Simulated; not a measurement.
# ClF2HOZr: molecular dynamics

The plan is to follow the molecule's vibrations and see whether its bonds hold. The start is relaxed first. Runs: 40 steps of 3 fs under a Nosé-Hoover thermostat at 500 K; 100 steps of 0.25 fs under a Langevin thermostat at 300 K; 100 steps of 0.5 fs at constant energy, with velocities drawn for 300 K.

Program: an electronic-structure code. Level of theory: RKS PBE/def2-SVP. These are calculated values, not measurements.

### 1 The structure to begin with

Bond lengths: Zr1–F2 1.980 Å, Zr1–F3 1.980 Å, Zr1–Cl4 2.518 Å, Zr1–O5 2.069 Å, O5–H6 1.010 Å. Angles: F2–Zr1–F3 109.4°, F2–Zr1–Cl4 109.5°, F2–Zr1–O5 109.5°, F3–Zr1–Cl4 109.5°, F3–Zr1–O5 109.5°, Cl4–Zr1–O5 109.5°, Zr1–O5–H6 109.5°.

Coordinates:

```xyz
6

Zr    0.0000    0.0000    0.0000
F     0.0000    0.0000    1.9800
F     1.8671    0.0000   -0.6593
Cl   -1.1869    2.0563   -0.8392
O    -0.9750   -1.6891   -0.6893
H    -1.4296   -2.1548    0.0831
```

### 2 Preparing the start

Contents of input.yaml:

```yaml
crystal:
  periodic: [false, false, false]
  atoms:
    - { symbol: Zr, position_ang: [0.0, 0.0, 0.0] }
    - { symbol: F, position_ang: [0.0, 0.0, 1.98] }
    - { symbol: F, position_ang: [1.8671, 0.0, -0.6593] }
    - { symbol: Cl, position_ang: [-1.1869, 2.0563, -0.8392] }
    - { symbol: O, position_ang: [-0.975, -1.6891, -0.6893] }
    - { symbol: H, position_ang: [-1.4296, -2.1548, 0.0831] }
basis:
  gaussian: { orbitals: def2-SVP }
hamiltonian:
  xc: pbe
relax:
  f_tol: 0.02
  max_steps: 40
```

On the command line:

```bash
$ dft run input.yaml --threads 1 --pin off --max-ram 2048MiB --backend cpu --events-out ev --progress --plain --runs-dir out
```

Log (excerpt; [...] marks lines left out):

```text
Warning: RAYON_NUM_THREADS=1 ignored (pool sized by the plan → 1); use --threads N
[...]
Functional definition: PBE
[...]
970 factors; their error is unknown
[...]
mean field -21286.61589982 eV, -782.2687057318 hartree, gradient 7.5e-5 eV, S^2 0.000000; 0 other end points of the search recorded, 0 dependent functions left out
[...]
reference -21286.61597854 eV, -782.2687086250 hartree; 28, 28 occupied and 68, 68 virtual orbitals, 970 factors
relax step   1: F+E_penalty+E_count = -21286.61589982 eV  Δ(F+E_penalty+E_count) = +0.000e0 eV  max|allowed force component| = 2.110e0 eV/Å  Δτ_max = 0.0000 Å  (28 SCF iters, accepted)
[...]
relax step   3: F+E_penalty+E_count = -21287.14821242 eV  Δ(F+E_penalty+E_count) = -1.016e-1 eV  max|allowed force component| = 5.708e-1 eV/Å  Δτ_max = 0.0568 Å  (30 SCF iters, accepted)
[...]
relax step   5: F+E_penalty+E_count = -21287.22824351 eV  Δ(F+E_penalty+E_count) = -5.390e-2 eV  max|allowed force component| = 1.118e-1 eV/Å  Δτ_max = 0.2000 Å  (33 SCF iters, accepted)
[...]
relax step   7: F+E_penalty+E_count = -21287.25930813 eV  Δ(F+E_penalty+E_count) = -4.196e-3 eV  max|allowed force component| = 1.783e-2 eV/Å  Δτ_max = 0.0740 Å  (28 SCF iters, accepted)
[...]
relax step   8: F+E_penalty+E_count = -21287.25943000 eV  Δ(F+E_penalty+E_count) = -1.219e-4 eV  max|allowed force component| = 1.146e-1 eV/Å  Δτ_max = 0.0259 Å  (28 SCF iters, accepted)
[...]
relax step   9: F+E_penalty+E_count = -21287.25961025 eV  Δ(F+E_penalty+E_count) = -1.802e-4 eV  max|allowed force component| = 5.535e-3 eV/Å  Δτ_max = 0.0044 Å  (29 SCF iters, accepted)
970 factors; their error is unknown
[...]
mean field -21287.25961025 eV, -782.2923616537 hartree, gradient 8.1e-6 eV, S^2 0.000000; 1 other end points of the search recorded, 0 dependent functions left out
[...]
reference -21287.25968691 eV, -782.2923644713 hartree; 28, 28 occupied and 68, 68 virtual orbitals, 970 factors
Total energy: -21287.25968691 eV, -782.2923644713 hartree
Atom 0 at    -0.012606     0.046739     0.096807 Å, force    -0.002366     0.003574    -0.000827 eV/Å
Atom 1 at     0.170707     0.249413     1.989139 Å, force     0.000443     0.000126    -0.001918 eV/Å
Atom 2 at     1.730754    -0.088596    -0.676280 Å, force     0.000107     0.000611     0.000840 eV/Å
Atom 3 at    -1.152612     1.918132    -0.808228 Å, force     0.002275    -0.002597     0.001788 eV/Å
Atom 4 at    -0.984357    -1.550811    -0.269654 Å, force    -0.001970    -0.005535    -0.000654 eV/Å
Atom 5 at    -1.476286    -2.362477    -0.456484 Å, force     0.001512     0.003819     0.000771 eV/Å
Dipole moment:    -0.258440    -0.545107    -0.082720 e Å
```

Run time: 20 s. Hardware: 1 thread of Intel Xeon 6975P-C (Granite Rapids), shared host; peak memory 0.17 GiB.

Step by step:

| step | energy from step 1 (eV) | largest force component (eV/Å) |
| --- | --- | --- |
| 1 | 0.0000 | 2.1096 |
| 2 | -0.4307 | 1.2455 |
| 3 | -0.5323 | 0.5708 |
| 4 | -0.5584 | 0.3710 |
| 5 | -0.6123 | 0.1118 |
| 6 | -0.6392 | 0.1221 |
| 7 | -0.6434 | 0.0178 |
| 8 | -0.6435 | 0.1146 |
| 9 | -0.6437 | 0.0055 |

Step 1 is the start.

After: Bond lengths: Zr1–F2 1.912 Å, Zr1–F3 1.912 Å, Zr1–Cl4 2.371 Å, Zr1–O5 1.905 Å, O5–H6 0.967 Å. Angles: F2–Zr1–F3 108.7°, F2–Zr1–Cl4 109.9°, F2–Zr1–O5 109.2°, F3–Zr1–Cl4 109.9°, F3–Zr1–O5 109.1°, Cl4–Zr1–O5 110.1°, Zr1–O5–H6 179.9°.

### 3 Run 1

40 steps of 3 fs under a Nosé-Hoover thermostat at 500 K, from the relaxed start.

Contents of input.yaml:

```yaml
crystal:
  periodic: [false, false, false]
  atoms:
    - { symbol: Zr, position_ang: [-0.012606, 0.046739, 0.096807] }
    - { symbol: F, position_ang: [0.170707, 0.249413, 1.989139] }
    - { symbol: F, position_ang: [1.730754, -0.088596, -0.67628] }
    - { symbol: Cl, position_ang: [-1.152612, 1.918132, -0.808228] }
    - { symbol: O, position_ang: [-0.984357, -1.550811, -0.269654] }
    - { symbol: H, position_ang: [-1.476286, -2.362477, -0.456484] }
basis:
  gaussian: { orbitals: def2-SVP }
hamiltonian:
  xc: pbe
md:
  timestep: 3.0
  n_steps: 40
  ensemble: nvt_nose_hoover
  temperature: 500.0
  initial_velocities: maxwell_boltzmann
  seed: 5643
```

On the command line:

```bash
$ dft run input.yaml --threads 1 --pin off --max-ram 2048MiB --backend cpu --events-out ev --progress --plain --runs-dir out
```

Log (excerpt; [...] marks lines left out):

```text
Warning: RAYON_NUM_THREADS=1 ignored (pool sized by the plan → 1); use --threads N
[...]
Functional definition: PBE
[...]
970 factors; their error is unknown
[...]
mean field -21287.25959410 eV, -782.2923610605 hartree, gradient 6.3e-5 eV, S^2 0.000000; 0 other end points of the search recorded, 0 dependent functions left out
[...]
reference -21287.25967103 eV, -782.2923638876 hartree; 28, 28 occupied and 68, 68 virtual orbitals, 970 factors
md step     0: t =     0.00 fs  T =   500.0 K  F+E_penalty+E_count = -21287.25959410 eV  E_kin = 0.258520 eV  conserved = -21287.00107410 eV  (27 SCF iters)
[...]
md step    10: t =    30.00 fs  T = 227784.4 K  F+E_penalty+E_count = -21279.68824800 eV  E_kin = 117.773637 eV  conserved = -21130.67377555 eV  (102 SCF iters)
[...]
md step    20: t =    60.00 fs  T =  3331.0 K  F+E_penalty+E_count = -21279.63353441 eV  E_kin = 1.722259 eV  conserved = -21130.73446981 eV  (37 SCF iters)
[...]
md step    39: t =   117.00 fs  T =   311.6 K  F+E_penalty+E_count = -21280.20957348 eV  E_kin = 0.161135 eV  conserved = -21130.74936651 eV  (40 SCF iters)
[...]
md step    40: t =   120.00 fs  T =   278.7 K  F+E_penalty+E_count = -21280.21254368 eV  E_kin = 0.144109 eV  conserved = -21130.74960965 eV  (286 SCF iters)
Total energy: -21280.21263431 eV, -782.0333900646 hartree
Atom 0 at     0.107686     0.192413     0.095029 Å, force     0.281554     0.388035     0.076903 eV/Å
Atom 1 at     0.069774     0.028757     2.015887 Å, force     0.007118    -0.045449    -0.009881 eV/Å
Atom 2 at     1.872081    -0.097692    -0.639174 Å, force    -0.102110    -0.021480     0.048916 eV/Å
Atom 3 at    -1.201686     2.010395    -0.852403 Å, force     0.048731     0.050351     0.024070 eV/Å
Atom 4 at    -1.168806    -0.891150    -0.718742 Å, force    -0.235357    -0.371671    -0.139932 eV/Å
Atom 5 at    -8.470327   -24.930352     7.182440 Å, force     0.000063     0.000215    -0.000077 eV/Å
Dipole moment:    -0.694225    -2.266350     0.833930 e Å
```

Wall time 95 s (1 thread of Intel Xeon 6975P-C (Granite Rapids), shared host); peak memory 0.19 GiB.

### 4 Frames and traces

The trajectory, every 3 steps (energies from step 0):

| time (fs) | T (K) | potential energy change (meV/atom) | conserved energy change (meV/atom) |
| --- | --- | --- | --- |
| 0.0 | 500 | 0.0 | 0.00 |
| 9.0 | 236 | 24.7 | 1.90 |
| 18.0 | 400 | 80.4 | 71.59 |
| 27.0 | 56625 | 1202.2 | 6165.77 |
| 36.0 | 70463 | 1519.9 | 26073.61 |
| 45.0 | 19741 | 1196.4 | 26041.54 |
| 54.0 | 6034 | 1271.1 | 26044.41 |
| 63.0 | 2720 | 1253.2 | 26044.14 |
| 72.0 | 1763 | 1194.6 | 26042.19 |
| 81.0 | 722 | 1218.9 | 26043.36 |
| 90.0 | 687 | 1189.1 | 26042.00 |
| 99.0 | 410 | 1188.2 | 26042.30 |
| 108.0 | 241 | 1191.6 | 26042.49 |
| 117.0 | 312 | 1175.0 | 26041.95 |
| 120.0 | 279 | 1174.5 | 26041.91 |

time (fs), T (K) and a bar:
```
      0.0        500 
      6.0        354 
      9.0        236 
     15.0        148 
     21.0        641 
     27.0      56625 #######
     30.0     227784 ##############################
     36.0      70463 #########
     42.0      30149 ####
     48.0      13019 ##
     51.0       8736 #
     57.0       4354 #
     63.0       2720 
     69.0       2061 
     72.0       1763 
     78.0       1011 
     84.0        616 
     90.0        687 
     93.0        651 
     99.0        410 
    105.0        247 
    111.0        270 
    114.0        303 
    120.0        279
```

Bonds that form or break, judged by distance (formed within 1.15 times the sum of covalent radii and held on average over 12 fs, broken when stretched by half; pairs already stretched at the start don't count as bonds):

| time (fs) | bond | event |
| --- | --- | --- |
| 30.0 | O5–H6 | breaks |

### 5 Positions and forces

Extended XYZ, with forces in eV/Å:

```xyz
6
time_fs=15.0 T=148 dE=0.3552
Zr   -0.004    0.043    0.128    1.442    0.587   -2.519
F     0.129    0.225    1.984    0.129    0.073    1.126
F     1.802   -0.089   -0.759   -1.770    0.086    1.012
Cl   -1.174    1.921   -0.833    0.287   -0.430    0.314
O    -1.026   -1.496   -0.307   -1.171   -3.439    0.586
H    -1.387   -2.479   -0.160    1.084    3.123   -0.519
6
time_fs=30.0 T=227784 dE=7.5713
Zr    0.030    0.050    0.113    2.929    4.822    2.880
F     0.101    0.205    2.065    0.048   -0.175   -0.015
F     1.707   -0.083   -0.745    1.363   -0.249   -0.593
Cl   -1.179    1.900   -0.840   -0.454    0.494   -0.329
O    -0.984   -1.222   -0.406   -3.891   -4.908   -1.938
H    -2.654   -6.532    1.290    0.004    0.015   -0.005
6
time_fs=45.0 T=19741 dE=7.1786
Zr    0.094    0.123    0.150   -0.985    0.159   -0.179
F     0.090    0.186    2.104    0.006   -0.256   -0.369
F     1.736   -0.093   -0.769    0.798   -0.083   -0.078
Cl   -1.188    1.904   -0.849   -0.001    0.116    0.024
O    -1.138   -0.936   -0.839    0.181    0.065    0.604
H    -6.039  -17.240    4.720    0.000    0.000    0.000
6
time_fs=60.0 T=3331 dE=7.6261
Zr    0.116    0.165    0.167   -1.860   -1.451   -2.940
F     0.086    0.163    2.099    0.047   -0.168   -0.276
F     1.797   -0.101   -0.779   -0.585    0.173    0.752
Cl   -1.191    1.913   -0.850    0.272   -0.033    0.255
O    -1.251   -0.924   -0.985    2.126    1.479    2.209
H    -7.217  -20.965    5.913    0.000    0.000    0.000
6
time_fs=75.0 T=1398 dE=7.1756
Zr    0.098    0.164    0.131    0.894    0.533    0.364
F     0.087    0.136    2.074   -0.084   -0.229   -0.047
F     1.793   -0.094   -0.731    0.274   -0.031    0.093
Cl   -1.184    1.920   -0.843   -0.264    0.557   -0.187
O    -1.126   -0.795   -0.862   -0.820   -0.831   -0.224
H    -7.785  -22.764    6.489    0.000    0.000    0.000
6
time_fs=90.0 T=687 dE=7.1348
Zr    0.104    0.173    0.116    0.697    0.793    0.717
F     0.081    0.101    2.055   -0.055   -0.179   -0.047
F     1.813   -0.092   -0.694    0.480   -0.097   -0.098
Cl   -1.190    1.948   -0.846   -0.188    0.423   -0.143
O    -1.139   -0.808   -0.812   -0.933   -0.940   -0.429
H    -8.114  -23.803    6.822    0.000    0.000    0.000
6
time_fs=105.0 T=247 dE=7.1656
Zr    0.118    0.192    0.117   -1.320   -0.867   -1.376
F     0.073    0.062    2.038    0.037   -0.061   -0.120
F     1.861   -0.098   -0.674   -0.308    0.065    0.268
Cl   -1.202    1.985   -0.853    0.211   -0.062    0.151
O    -1.229   -0.904   -0.815    1.380    0.925    1.077
H    -8.325  -24.471    7.035    0.000    0.000    0.000
6
time_fs=120.0 T=279 dE=7.0470
Zr    0.108    0.192    0.095    0.282    0.388    0.077
F     0.070    0.029    2.016    0.007   -0.045   -0.010
F     1.872   -0.098   -0.639   -0.102   -0.021    0.049
Cl   -1.202    2.010   -0.852    0.049    0.050    0.024
O    -1.169   -0.891   -0.719   -0.235   -0.372   -0.140
H    -8.470  -24.930    7.182    0.000    0.000    0.000
```

Reading of run 1. The run blows up, reaching 227784 K, so it describes no real motion.

### 6 Run 2

100 steps of 0.25 fs under a Langevin thermostat at 300 K, starting from the last frame of an earlier run, with new velocities.

Contents of input.yaml:

```yaml
crystal:
  periodic: [false, false, false]
  atoms:
    - { symbol: Zr, position_ang: [0.107686, 0.192413, 0.095029] }
    - { symbol: F, position_ang: [0.069774, 0.028757, 2.015887] }
    - { symbol: F, position_ang: [1.872081, -0.097692, -0.639174] }
    - { symbol: Cl, position_ang: [-1.201686, 2.010395, -0.852403] }
    - { symbol: O, position_ang: [-1.168806, -0.89115, -0.718742] }
    - { symbol: H, position_ang: [-8.470327, -24.930352, 7.18244] }
basis:
  gaussian: { orbitals: def2-SVP }
hamiltonian:
  xc: pbe
md:
  timestep: 0.25
  n_steps: 100
  ensemble: nvt_langevin
  temperature: 300.0
  initial_velocities: maxwell_boltzmann
  seed: 357810
  friction: 0.02
```

On the command line:

```bash
$ dft run input.yaml --threads 1 --pin off --max-ram 2048MiB --backend cpu --events-out ev --progress --plain --runs-dir out
```

Log (excerpt; [...] marks lines left out):

```text
Warning: RAYON_NUM_THREADS=1 ignored (pool sized by the plan → 1); use --threads N
[...]
Functional definition: PBE
[...]
970 factors; their error is unknown
[...]
mean field -21280.21255347 eV, -782.0333870939 hartree, gradient 9.3e-6 eV, S^2 0.000000; 6 other end points of the search recorded, 0 dependent functions left out
[...]
reference -21280.21264424 eV, -782.0333904295 hartree; 28, 28 occupied and 68, 68 virtual orbitals, 970 factors
md step     0: t =     0.00 fs  T =   250.0 K  F+E_penalty+E_count = -21280.21255347 eV  E_kin = 0.193890 eV  (325 SCF iters)
[...]
md step    12: t =     3.00 fs  T =   219.5 K  F+E_penalty+E_count = -21280.20726440 eV  E_kin = 0.170226 eV  (32 SCF iters)
[...]
md step    24: t =     6.00 fs  T =   189.3 K  F+E_penalty+E_count = -21280.19770406 eV  E_kin = 0.146838 eV  (30 SCF iters)
[...]
md step    36: t =     9.00 fs  T =   215.4 K  F+E_penalty+E_count = -21280.18270024 eV  E_kin = 0.167054 eV  (31 SCF iters)
[...]
md step    48: t =    12.00 fs  T =   221.1 K  F+E_penalty+E_count = -21280.16782542 eV  E_kin = 0.171477 eV  (31 SCF iters)
md step    49: t =    12.25 fs  T =   228.5 K  F+E_penalty+E_count = -21280.16673418 eV  E_kin = 0.177178 eV  (31 SCF iters)
```

### 7 More of the same log: dynamics from the last frame of an earlier run

The log, continued (excerpt; [...] marks lines left out):

```text
md step    50: t =    12.50 fs  T =   252.8 K  F+E_penalty+E_count = -21280.16551698 eV  E_kin = 0.196030 eV  (31 SCF iters)
[...]
md step    62: t =    15.50 fs  T =   183.5 K  F+E_penalty+E_count = -21280.15567286 eV  E_kin = 0.142347 eV  (29 SCF iters)
[...]
md step    74: t =    18.50 fs  T =   204.7 K  F+E_penalty+E_count = -21280.14900033 eV  E_kin = 0.158776 eV  (31 SCF iters)
[...]
md step    86: t =    21.50 fs  T =   284.0 K  F+E_penalty+E_count = -21280.14450055 eV  E_kin = 0.220259 eV  (30 SCF iters)
[...]
md step    98: t =    24.50 fs  T =   299.8 K  F+E_penalty+E_count = -21280.13600974 eV  E_kin = 0.232501 eV  (31 SCF iters)
[...]
md step    99: t =    24.75 fs  T =   297.7 K  F+E_penalty+E_count = -21280.13504951 eV  E_kin = 0.230882 eV  (31 SCF iters)
[...]
md step   100: t =    25.00 fs  T =   296.4 K  F+E_penalty+E_count = -21280.13401819 eV  E_kin = 0.229865 eV  (264 SCF iters)
Total energy: -21280.13410937 eV, -782.0305043263 hartree
Atom 0 at     0.133151     0.231129     0.104585 Å, force    -0.022955    -1.208748    -0.570786 eV/Å
Atom 1 at     0.082319     0.093541     2.009895 Å, force     0.118311    -0.009504     0.355682 eV/Å
Atom 2 at     1.849890    -0.127228    -0.736688 Å, force    -0.297961     0.083118     0.236234 eV/Å
Atom 3 at    -1.210538     1.921931    -0.806810 Å, force    -0.451722     0.843353    -0.344669 eV/Å
Atom 4 at    -1.249252    -0.870046    -0.635569 Å, force     0.654289     0.291607     0.323598 eV/Å
Atom 5 at    -8.753520   -24.427056     7.277501 Å, force     0.000038     0.000174    -0.000059 eV/Å
Dipole moment:    -0.532004    -1.785191     0.747242 e Å
```

Wall time 2.9 min (1 thread of Intel Xeon 6975P-C (Granite Rapids), shared host); peak memory 0.18 GiB.

### 8 Frames and traces

One step in 4; energies are changes from step 0:

| time (fs) | T (K) | potential energy change (meV/atom) |
| --- | --- | --- |
| 0.0 | 250 | 0.0 |
| 1.0 | 223 | 0.2 |
| 2.0 | 244 | 0.5 |
| 3.0 | 219 | 0.9 |
| 4.0 | 213 | 1.3 |
| 5.0 | 186 | 1.8 |
| 6.0 | 189 | 2.5 |
| 7.0 | 201 | 3.2 |
| 8.0 | 259 | 4.0 |
| 9.0 | 215 | 5.0 |
| 10.0 | 217 | 5.9 |
| 11.0 | 238 | 6.7 |
| 12.0 | 221 | 7.5 |
| 13.0 | 218 | 8.3 |
| 14.0 | 196 | 8.7 |
| 15.0 | 185 | 9.2 |
| 16.0 | 186 | 9.7 |
| 17.0 | 210 | 10.2 |
| 18.0 | 192 | 10.5 |
| 19.0 | 196 | 10.7 |
| 20.0 | 253 | 10.9 |
| 21.0 | 297 | 11.2 |
| 22.0 | 294 | 11.6 |
| 23.0 | 288 | 12.0 |
| 24.0 | 306 | 12.5 |
| 25.0 | 296 | 13.1 |

time (fs), T (K) and a bar:
```
      0.0        250 ################
      1.0        223 #########
      2.2        231 ###########
      3.2        206 #####
      4.2        203 ####
      5.5        198 ###
      6.5        195 ##
      7.5        246 ###############
      8.8        229 ###########
      9.8        205 #####
     10.8        227 ##########
     12.0        221 #########
     13.0        218 ########
     14.2        186 
     15.2        186 
     16.2        201 ####
     17.5        187 
     18.5        205 #####
     19.5        206 #####
     20.8        284 #########################
     21.8        282 ########################
     22.8        283 ########################
     24.0        306 ##############################
     25.0        296 ############################
```

### 9 Snapshots as a file

Extended XYZ, with forces in eV/Å:

```xyz
6
time_fs=3.0 T=219 dE=0.0053
Zr    0.111    0.196    0.089    0.219    0.367    0.532
F     0.065    0.033    2.018    0.040   -0.019   -0.166
F     1.860   -0.102   -0.651    0.151   -0.064   -0.060
Cl   -1.200    1.997   -0.844   -0.051    0.198   -0.059
O    -1.171   -0.890   -0.700   -0.358   -0.482   -0.246
H    -8.505  -24.872    7.182    0.000    0.000    0.000
6
time_fs=6.2 T=185 dE=0.0160
Zr    0.115    0.197    0.086    0.190    0.301    0.952
F     0.064    0.043    2.026    0.071    0.006   -0.412
F     1.851   -0.106   -0.668    0.290   -0.087   -0.118
Cl   -1.198    1.986   -0.836   -0.132    0.314   -0.126
O    -1.171   -0.894   -0.683   -0.420   -0.534   -0.297
H    -8.528  -24.807    7.213    0.000    0.000    0.000
6
time_fs=9.5 T=214 dE=0.0328
Zr    0.117    0.201    0.084    0.067    0.133    1.344
F     0.062    0.051    2.037    0.102    0.035   -0.658
F     1.840   -0.111   -0.680    0.443   -0.112   -0.190
Cl   -1.200    1.970   -0.827   -0.226    0.457   -0.202
O    -1.180   -0.894   -0.666   -0.385   -0.513   -0.293
H    -8.546  -24.752    7.264    0.000    0.000    0.000
6
time_fs=12.5 T=253 dE=0.0470
Zr    0.119    0.207    0.083    0.002   -0.190    1.504
F     0.061    0.055    2.043    0.127    0.065   -0.825
F     1.836   -0.114   -0.692    0.428   -0.102   -0.184
Cl   -1.199    1.955   -0.822   -0.329    0.613   -0.278
O    -1.191   -0.896   -0.652   -0.228   -0.387   -0.217
H    -8.584  -24.684    7.288    0.000    0.000    0.000
6
time_fs=15.5 T=184 dE=0.0569
Zr    0.121    0.212    0.084   -0.079   -0.554    1.436
F     0.061    0.058    2.046    0.147    0.087   -0.886
F     1.835   -0.117   -0.704    0.319   -0.072   -0.130
Cl   -1.200    1.942   -0.817   -0.402    0.728   -0.330
O    -1.207   -0.898   -0.640    0.015   -0.189   -0.090
H    -8.623  -24.608    7.292    0.000    0.000    0.000
6
time_fs=18.8 T=213 dE=0.0638
Zr    0.124    0.221    0.089   -0.165   -0.956    1.068
F     0.063    0.067    2.042    0.155    0.087   -0.740
F     1.838   -0.120   -0.714    0.151   -0.025   -0.036
Cl   -1.200    1.932   -0.812   -0.465    0.832   -0.372
O    -1.223   -0.899   -0.633    0.323    0.061    0.081
H    -8.653  -24.532    7.290    0.000    0.000    0.000
6
time_fs=22.0 T=294 dE=0.0693
Zr    0.128    0.227    0.097   -0.135   -1.235    0.238
F     0.072    0.079    2.027    0.140    0.050   -0.268
F     1.844   -0.122   -0.727   -0.139    0.047    0.133
Cl   -1.204    1.925   -0.809   -0.472    0.859   -0.367
O    -1.240   -0.890   -0.635    0.606    0.279    0.265
H    -8.697  -24.470    7.287    0.000    0.000    0.000
6
time_fs=25.0 T=296 dE=0.0785
Zr    0.133    0.231    0.105   -0.023   -1.209   -0.571
F     0.082    0.093    2.010    0.118   -0.009    0.356
F     1.850   -0.127   -0.737   -0.298    0.083    0.236
Cl   -1.210    1.922   -0.807   -0.452    0.843   -0.345
O    -1.249   -0.870   -0.636    0.654    0.292    0.324
H    -8.754  -24.427    7.277    0.000    0.000    0.000
```

Reading of run 2. This run starts from the wreck of the unstable one, so it says nothing of the intended system. Against a set 300 K the second half averages 236 K, going from 253 to 296 K over that half. No bond forms or breaks.

(Continued in part 2 of 2.)
